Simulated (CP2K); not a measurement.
# GFN1-xTB run of CH5Al2N (SMILES [AlH2][CH]1[NH][AlH]1)

What is the vertical ionisation energy of CH5Al2N at GFN1-xTB? 

The calculation is run with CP2K 2026.2.

2 further runs of the same task are left out: 2 set aside as unsound or not needed.

**1. The structure to begin with**

The species is CH5Al2N (9 atoms), meant as a singlet with charge 0. SMILES: `[AlH2][CH]1[NH][AlH]1`. Geometry: a rough force-field guess.

Bond lengths: Al1–C2 1.924 Å, C2–N3 1.478 Å, C2–Al4 1.880 Å, N3–Al4 1.914 Å, Al1–H5 1.650 Å, Al1–H6 1.626 Å, C2–H7 1.142 Å, N3–H8 1.109 Å, Al4–H9 1.655 Å. Some angles: Al1–C2–N3 109.9°, Al1–C2–Al4 116.9°, N3–C2–Al4 68.3°, C2–N3–Al4 65.9°, C2–Al4–N3 45.8°, Al1–C2–H7 120.6°, N3–C2–H7 113.3°, Al4–C2–H7 115.9°, C2–Al1–H5 120.5°, C2–Al1–H6 122.5°.

**2. Energy and gradient at GFN1-xTB**

qs.inp reads:

```
&FORCE_EVAL
  METHOD Quickstep
  &DFT
    &QS
      METHOD XTB
      EPS_DEFAULT 1.0E-10
      &XTB
        GFN_TYPE TBLITE
        &TBLITE
          METHOD GFN1
        &END TBLITE
        CHECK_ATOMIC_CHARGES F
      &END XTB
    &END QS
    &POISSON
      PERIODIC NONE
      POISSON_SOLVER ANALYTIC
    &END POISSON
    &SCF
      SCF_GUESS ATOMIC
      EPS_SCF 1.0E-07
      MAX_SCF 150
      ADDED_MOS 2
      &DIAGONALIZATION
        ALGORITHM STANDARD
      &END DIAGONALIZATION
      &MIXING
        METHOD DIRECT_P_MIXING
        ALPHA 0.4
      &END MIXING
    &END SCF
    &PRINT
      &MOMENTS
        PERIODIC F
        REFERENCE COM
        MAX_MOMENT 1
      &END MOMENTS
      &MO ON
        ENERGIES T
        OCCUPATION_NUMBERS T
        NDIGITS 6
        &EACH
          QS_SCF 0
        &END EACH
        ADD_LAST NUMERIC
      &END MO
      &HIRSHFELD OFF
      &END HIRSHFELD
    &END PRINT
  &END DFT
  &SUBSYS
    &CELL
      ABC 13.6 14.8 12.9
      PERIODIC NONE
    &END CELL
    &COORD
      Al     5.987850     9.093300     6.520750
      C      7.503850     7.909500     6.490450
      N      7.538450     7.170200     5.210950
      Al     7.158650     6.077900     6.736250
      H      4.992850     9.215300     5.209750
      H      5.460150     9.801600     7.886150
      H      8.531650     8.273500     6.830150
      H      8.607150     6.948100     5.013850
      H      6.124750     4.998400     7.446450
    &END COORD
  &END SUBSYS
  &PRINT
    &FORCES ON
    &END FORCES
  &END PRINT
&END FORCE_EVAL

&GLOBAL
  PROJECT qs
  RUN_TYPE ENERGY_FORCE
  PRINT_LEVEL MEDIUM
&END GLOBAL
```

Started as:

```sh
$ OMP_NUM_THREADS=1 cp2k.psmp qs.inp > qs.out
```

Log, shortened:

```text
CP2K| version string:                                       CP2K version 2026.2
[...]
 GLOBAL| Method name                                                        CP2K
[...]
 GLOBAL| Run type                                                   ENERGY_FORCE
[...]
                             - Atoms:                                          9
[...]
                             - Spherical basis functions:                     36
[...]
 Number of electrons:                                                         20
[...]
  *** SCF run converged in    19 steps ***
[...]
  Fermi energy:                                                -0.31281593689634
[...]
 TB_DIPOLE| Moment [Debye]          1.48094249      -1.87289556       1.95115809
 TB_DIPOLE| Derivative [a.u.]       0.00000000       0.00000000       0.00000000
[...]
 ENERGY| Total FORCE_EVAL ( QS ) energy [hartree]            -10.415017744837737
 FORCES| Atomic forces [hartree/bohr]
 FORCES|   Atom     x               y               z               |f|
 FORCES|      1 -1.38406011E-02  1.45875058E-02 -4.55771712E-03   2.06186893E-02
 FORCES|      2  2.90771547E-02  2.82398732E-02  6.48006325E-02   7.64335878E-02
 FORCES|      3  3.66950270E-02 -5.86833151E-02 -5.00745947E-02   8.54267026E-02
 FORCES|      4 -1.68597792E-02  1.91091114E-03  5.05163518E-03   1.77037497E-02
 FORCES|      5  6.23813237E-03 -1.02061791E-03  8.41663715E-03   1.05259554E-02
 FORCES|      6 -1.43435702E-04 -9.34813725E-04 -3.86249496E-03   3.97659626E-03
 FORCES|      7 -1.46995459E-02  1.12371233E-03 -9.43609876E-03   1.75036950E-02
 FORCES|      8 -3.76436419E-02  1.33339705E-02  2.74754653E-03   4.00298333E-02
 FORCES|      9  1.11766897E-02  1.44277369E-03 -1.30855458E-02   1.72693803E-02
 FORCES| Sum    -2.04697370E-16 -3.77302356E-17 -1.56125113E-17
 FORCES| Total atomic force                                       2.08730291E-16
[...]
```

Run time: 0.48 s. Hardware: 1 thread of Arm Neoverse N1, shared host; peak memory 0.14 GiB.

**3. The doublet cation, same level**

gas.inp reads:

```
&force_eval
 method Quickstep
 &dft
  charge 1
  multiplicity 2
  uks T
  &qs
   method XTB
   eps_default 1.0E-10
   &xtb
    gfn_type TBLITE
    &tblite
     method GFN1
    &end tblite
    check_atomic_charges F
   &end xtb
  &end qs
  # isolated system
  &poisson
   periodic NONE
   poisson_solver ANALYTIC
  &end poisson
  # SCF settings
  &scf
   scf_guess ATOMIC
   eps_scf 1.0E-07
   max_scf 150
   added_mos 4
   &diagonalization
    algorithm STANDARD
   &end diagonalization
   &mixing
    method DIRECT_P_MIXING
    alpha 0.4
   &end mixing
   &smear ON
    method FERMI_DIRAC
    electronic_temperature [K] 300
   &end smear
  &end scf
  &print
   &moments
    periodic F
    reference COM
    max_moment 1
   &end moments
   &mo ON
    energies T
    occupation_numbers T
    ndigits 6
    &each
     qs_scf 0
    &end each
    add_last NUMERIC
   &end mo
   &hirshfeld OFF
   &end hirshfeld
  &end print
 &end dft
 &subsys
  # box in angstrom
  &cell
   abc [angstrom] 13.6 14.8 12.9
   periodic NONE
  &end cell
  &coord
   Al     5.987850     9.093300     6.520750
   C      7.503850     7.909500     6.490450
   N      7.538450     7.170200     5.210950
   Al     7.158650     6.077900     6.736250
   H      4.992850     9.215300     5.209750
   H      5.460150     9.801600     7.886150
   H      8.531650     8.273500     6.830150
   H      8.607150     6.948100     5.013850
   H      6.124750     4.998400     7.446450
  &end coord
 &end subsys
 # extra output
 &print
  &forces ON
  &end forces
 &end print
&end force_eval
&global
 project_name gas
 run_type ENERGY_FORCE
 print_level MEDIUM
&end global
```

Started as:

```sh
$ OMP_NUM_THREADS=1 cp2k.psmp -i gas.inp -o gas.out
```

Log, shortened:

```text
CP2K| version string:                                       CP2K version 2026.2
[...]
 GLOBAL| Method name                                                        CP2K
[...]
 GLOBAL| Run type                                                   ENERGY_FORCE
[...]
                             - Atoms:                                          9
[...]
                             - Spherical basis functions:                     36
[...]
 Number of electrons:                                                         10
[...]
  *** SCF run converged in    21 steps ***
[...]
  Fermi energy:                                                -0.55227942578721
[...]
 TB_DIPOLE| Moment [Debye]          1.10448550      -2.33842381       1.87779495
 TB_DIPOLE| Derivative [a.u.]       0.00000000       0.00000000       0.00000000
[...]
 ENERGY| Total FORCE_EVAL ( QS ) energy [hartree]             -9.982893763944418
 FORCES| Atomic forces [hartree/bohr]
 FORCES|   Atom     x               y               z               |f|
 FORCES|      1 -4.04640981E-02  2.33171067E-02  9.35612979E-04   4.67108774E-02
 FORCES|      2  3.94549350E-02  1.21778703E-02  1.85417766E-04   4.12919702E-02
 FORCES|      3  4.55639776E-02 -1.95995158E-02  7.58181609E-03   5.01766979E-02
 FORCES|      4 -2.78911990E-02 -2.45723053E-02  1.40867390E-02   3.97511432E-02
 FORCES|      5  1.41362016E-02 -2.62235940E-03  1.18348279E-02   1.86218183E-02
 FORCES|      6  8.06026343E-03 -4.84112497E-03 -1.06307421E-02   1.41921463E-02
 FORCES|      7 -1.50359785E-02 -3.89722271E-03 -1.00368568E-02   1.84934445E-02
 FORCES|      8 -3.91297880E-02  1.34965220E-02 -3.43920923E-04   4.13934137E-02
 FORCES|      9  1.53056860E-02  6.54102927E-03 -1.36128938E-02   2.15025572E-02
 FORCES| Sum     1.11022302E-16  2.51534904E-17 -2.37657116E-16
 FORCES| Total atomic force                                       2.63513860E-16
[...]
```

Run time: 0.53 s. Hardware: 1 thread of Arm Neoverse N1, shared host; peak memory 0.14 GiB.

**4. Summary of results**

At GFN1-xTB:

| quantity | value |
| --- | --- |
| singlet CH5Al2N: total energy | -10.41502 Eh |
| singlet CH5Al2N: dipole moment (from atomic charges alone) | 3.08 D |
| singlet CH5Al2N: HOMO energy | -8.80 eV |
| singlet CH5Al2N: LUMO energy | -8.22 eV |
| singlet CH5Al2N: HOMO–LUMO gap | 0.58 eV |
| singlet CH5Al2N: largest force on an atom | 4.393 eV/Å |
| doublet cation: total energy | -9.98289 Eh |
| doublet cation: HOMO energy (highest over α and β) | -15.29 eV |
| doublet cation: LUMO energy (lowest over α and β) | -14.76 eV |
| doublet cation: largest force on an atom | 2.580 eV/Å |
| vertical ionisation energy (to the doublet cation) | 11.759 eV |

In words: Removing an electron at fixed nuclei costs 11.76 eV (271 kcal/mol). The largest force (singlet CH5Al2N) is 4.39 eV/Å: the shape isn't a stationary point for this species at this level. xTB total energies overstate such differences by several eV unless an empirical shift is taken off; none is applied here. The dipole (singlet CH5Al2N) comes from point charges on the atoms alone, without atomic dipoles, so it is partial.
